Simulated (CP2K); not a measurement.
# Two attempts at C3H2F4 (SMILES F/C=C(\F)C(F)F)

Aim: energy and forces of C3H2F4 at PM3.

Program for the calculation: CP2K 2026.2.

3 further runs of the same task are left out: 1 that didn't finish, 2 set aside as unsound or not needed.

### 1 The molecule

C3H2F4: 9 atoms, total charge 0, spin state singlet. SMILES: `F/C=C(\F)C(F)F`. The coordinates come from a GFN2-xTB relaxation. This is one conformer, not always the lowest.

Bond lengths: F1–C2 1.325 Å, C2–C3 1.327 Å, C3–F4 1.341 Å, C3–C5 1.507 Å, C5–F6 1.354 Å, C5–F7 1.354 Å, C2–H8 1.080 Å, C5–H9 1.100 Å. Some angles: F1–C2–C3 123.5°, C2–C3–F4 123.3°, C2–C3–C5 122.7°, F4–C3–C5 114.0°, C3–C5–F6 110.9°, C3–C5–F7 110.9°, F6–C5–F7 105.8°, F1–C2–H8 114.0°, C3–C2–H8 122.5°, C3–C5–H9 111.7°.

### 2 The input as first written

The input, mol.inp:

```
&GLOBAL
  PROJECT_NAME mol
  RUN_TYPE ENERGY_FORCE
  PRINT_LEVEL MEDIUM
&END

&FORCE_EVAL
  METHOD QUICKSTEP
  &DFT
    # Quickstep
    &QS
      METHOD GFN2
      EPS_DEFAULT 1.0E-10
      &SE
        &COULOMB
          CUTOFF [angstrom] 50
          RC_RANGE [angstrom] 0
        &END
        &EXCHANGE
          CUTOFF [angstrom] 50
          RC_RANGE [angstrom] 0
        &END
      &END
    &END
    &POISSON
      PERIODIC NONE
      POISSON_SOLVER ANALYTIC
    &END
    # self-consistent field
    &SCF
      SCF_GUESS ATOMIC
      EPS_SCF 1.0E-06
      MAX_SCF 40
      &OT
        MINIMIZER DIIS
        PRECONDITIONER FULL_ALL
      &END
      &OUTER_SCF
        EPS_SCF 1.0E-06
        MAX_SCF 5
      &END
    &END
    # extra output
    &PRINT
      &MOMENTS
        PERIODIC F
        REFERENCE COM
        MAX_MOMENT 1
      &END
      &MO_CUBES
        NLUMO 1
        NHOMO -1
        WRITE_CUBE F
      &END
      &HIRSHFELD OFF
      &END
    &END
  &END
  &SUBSYS
    &CELL
      ABC 14.3 14.9 16.1
      PERIODIC NONE
    &END
    &COORD
      F     -1.141720    -0.250870    -2.300770
      C     -0.723790     0.211440    -1.131390
      C      0.061190    -0.474970    -0.310340
      F      0.511030    -1.708990    -0.582970
      C      0.525300     0.068670     1.016700
      F      1.191830     1.235800     0.853210
      F     -0.529210     0.354860     1.816500
      H     -1.076630     1.206380    -0.901020
      H      1.181990    -0.642320     1.540090
    &END
    &TOPOLOGY
      &CENTER_COORDINATES
      &END
    &END
  &END
  &PRINT
    &FORCES ON
    &END
  &END
&END
```

The run is started by

```console
$ OMP_NUM_THREADS=1 cp2k.psmp mol.inp > mol.out
```

Output:

```text
*******************************************************************************
 *   ___                                                                       *
 *  /   \                                                                      *
 * [ABORT]                                                                     *
 *  \___/                   invalid value for enumeration:GFN2                 *
 *    |                                                                        *
 *  O/|                                                                        *
 * /| |                                                                        *
 * / \                                     input/input_enumeration_types.F:215 *
 *******************************************************************************

 ===== Routine Calling Stack =====

            6 val_create_parsing
            5 section_vals_parse
            4 section_vals_parse
            3 section_vals_parse
            2 section_vals_parse
            1 read_input

Program received signal SIGABRT: Process abort signal.

Backtrace for this error:
#0  0x5f71d23bf957 in ???
#1  0x5f71f2c74cac in __pthread_kill_implementation
#2  0x5f71f2c1bfb7 in raise
#3  0x5f71f2c05d37 in abort
#4  0x5f71d2a92d83 in ???
#5  0x5f71d2a94297 in ???
#6  0x5f71d2a94497 in ???
#7  0x5f71d2bf226f in ???
#8  0x5f71d2c0183b in ???
#9  0x5f71d2c0367b in ???
#10  0x5f71d2c038f7 in ???
#11  0x5f71d2c038f7 in ???
#12  0x5f71d2c038f7 in ???
#13  0x5f71d24d9807 in ???
#14  0x5f71d2d44e8b in ???
#15  0x5f71d2d49d0b in ???
#16  0x5f71d2460db3 in ???
#17  0x5f71d245ef13 in ???
#18  0x5f71f2c06573 in __libc_start_call_main
#19  0x5f71f2c06657 in __libc_start_main_impl
#20  0x5f71d245f06f in ???
#21  0xffffffffffffffff in ???
```

Wall time 0.22 s (1 thread of Arm Neoverse V1, shared host).

### 3 Diagnosis

The input was rejected.

The log says `\___/                   invalid value for enumeration:GFN2`. The cause is that the keyword for the method is given a word that it doesn't take.

### 4 Try two

The input, qs.inp:

```
&FORCE_EVAL
  METHOD Quickstep
  &DFT
    CHARGE 0
    MULTIPLICITY 1
    &QS
      METHOD PM3
      EPS_DEFAULT 1.0E-10
      &SE
        &COULOMB
          CUTOFF [angstrom] 50
          RC_RANGE [angstrom] 0
        &END COULOMB
        &EXCHANGE
          CUTOFF [angstrom] 50
          RC_RANGE [angstrom] 0
        &END EXCHANGE
      &END SE
    &END QS
    &POISSON
      PERIODIC NONE
      POISSON_SOLVER ANALYTIC
    &END POISSON
    &SCF
      SCF_GUESS ATOMIC
      EPS_SCF 1.0E-06
      MAX_SCF 40
      &OT ON
        MINIMIZER DIIS
        PRECONDITIONER FULL_ALL
      &END OT
      &OUTER_SCF
        EPS_SCF 1.0E-06
        MAX_SCF 5
      &END OUTER_SCF
    &END SCF
    &PRINT
      &MOMENTS
        PERIODIC F
        REFERENCE COM
        MAX_MOMENT 1
      &END MOMENTS
      &MO_CUBES
        NLUMO 1
        NHOMO -1
        WRITE_CUBE F
      &END MO_CUBES
      &HIRSHFELD OFF
      &END HIRSHFELD
    &END PRINT
  &END DFT
  &SUBSYS
    &CELL
      ABC [angstrom] 14.3 14.9 16.1
      PERIODIC NONE
    &END CELL
    &COORD
      F     -1.141720    -0.250870    -2.300770
      C     -0.723790     0.211440    -1.131390
      C      0.061190    -0.474970    -0.310340
      F      0.511030    -1.708990    -0.582970
      C      0.525300     0.068670     1.016700
      F      1.191830     1.235800     0.853210
      F     -0.529210     0.354860     1.816500
      H     -1.076630     1.206380    -0.901020
      H      1.181990    -0.642320     1.540090
    &END COORD
    &TOPOLOGY
      &CENTER_COORDINATES
      &END CENTER_COORDINATES
    &END TOPOLOGY
  &END SUBSYS
  &PRINT
    &FORCES ON
    &END FORCES
  &END PRINT
&END FORCE_EVAL

&GLOBAL
  PROJECT_NAME qs
  RUN_TYPE ENERGY_FORCE
  PRINT_LEVEL MEDIUM
&END GLOBAL
```

The run is started by

```console
$ OMP_NUM_THREADS=1 cp2k.psmp -i qs.inp > qs.out 2>&1
```

Output:

```text
CP2K| version string:                                       CP2K version 2026.2
[...]
 GLOBAL| Method name                                                        CP2K
[...]
 GLOBAL| Run type                                                   ENERGY_FORCE
[...]
                             - Atoms:                                          9
[...]
                             - Spherical basis functions:                     30
[...]
 Number of electrons:                                                         42
[...]
     1 OT DIIS     0.15E+00    0.0     0.30005285       -72.4004519314 -7.24E+01
[...]
     6 OT DIIS     0.15E+00    0.0     0.00000073       -78.9095594065 -7.71E-10
  *** SCF run converged in     6 steps ***
  Core-core repulsion energy [eV]:                           3985.13202537431562
  Core Hamiltonian energy [eV]:                             -3651.17626092179353
  Two-electron integral energy [eV]:                        -4962.38815082751262
  Electronic energy [eV]:                                   -6132.37033633554984
  Total energy [eV]:                                        -2147.23831096123422
  Atomic reference energy [eV]:                              2139.93184677588351
  Heat of formation [kcal/mol]:                              -168.49108017785650
[...]
 SE_DIPOLE| Moment [Debye]         -0.07456768      -0.39018524      -0.41228160
 SE_DIPOLE| Derivative [a.u.]       0.00000000       0.00000000       0.00000000
 *** WARNING in qs_scf_post_se.F:140 :: Printing of MO cube files not ***
 *** implemented for Semi-Empirical method.                           ***
 ENERGY| Total FORCE_EVAL ( QS ) energy [hartree]            -78.909559406543877
 FORCES| Atomic forces [hartree/bohr]
 FORCES|   Atom     x               y               z               |f|
 FORCES|      1 -5.06215519E-04 -4.01703137E-03 -4.39989188E-03   5.97928455E-03
 FORCES|      2 -1.35286808E-02  1.15339265E-02 -1.48559050E-02   2.31679645E-02
 FORCES|      3  1.50010066E-02 -2.74882809E-02  3.17077026E-03   3.14752215E-02
 FORCES|      4 -2.98068476E-03  1.54536141E-03 -3.89572796E-03   5.14289022E-03
 FORCES|      5  2.77181533E-03  1.40132387E-03  6.32028516E-03   7.04220656E-03
 FORCES|      6 -3.12971022E-03  4.40467043E-03  5.51532155E-03   7.72107373E-03
 FORCES|      7  2.01320563E-03  6.88157203E-03  2.44204010E-03   7.57446964E-03
 FORCES|      8 -4.10521674E-03  8.86416664E-03  6.14948817E-04   9.78797307E-03
 FORCES|      9  4.46448044E-03 -3.12570866E-03  5.08815895E-03   7.45593735E-03
 FORCES| Sum     1.29063427E-15 -5.55111512E-17 -1.52655666E-15
 FORCES| Total atomic force                                       1.99979837E-15
[...]
```

Wall time 0.62 s (1 thread of Arm Neoverse V1, shared host).

### 5 Outcome

Level: PM3.

| quantity | value |
| --- | --- |
| total energy | -78.90956 Eh |
| dipole moment | 0.57 D |
| heat of formation at this unrelaxed shape | -168.5 kcal/mol |
| largest force on an atom | 1.619 eV/Å |

The largest force is 1.62 eV/Å: the shape isn't a stationary point for this species at this level.
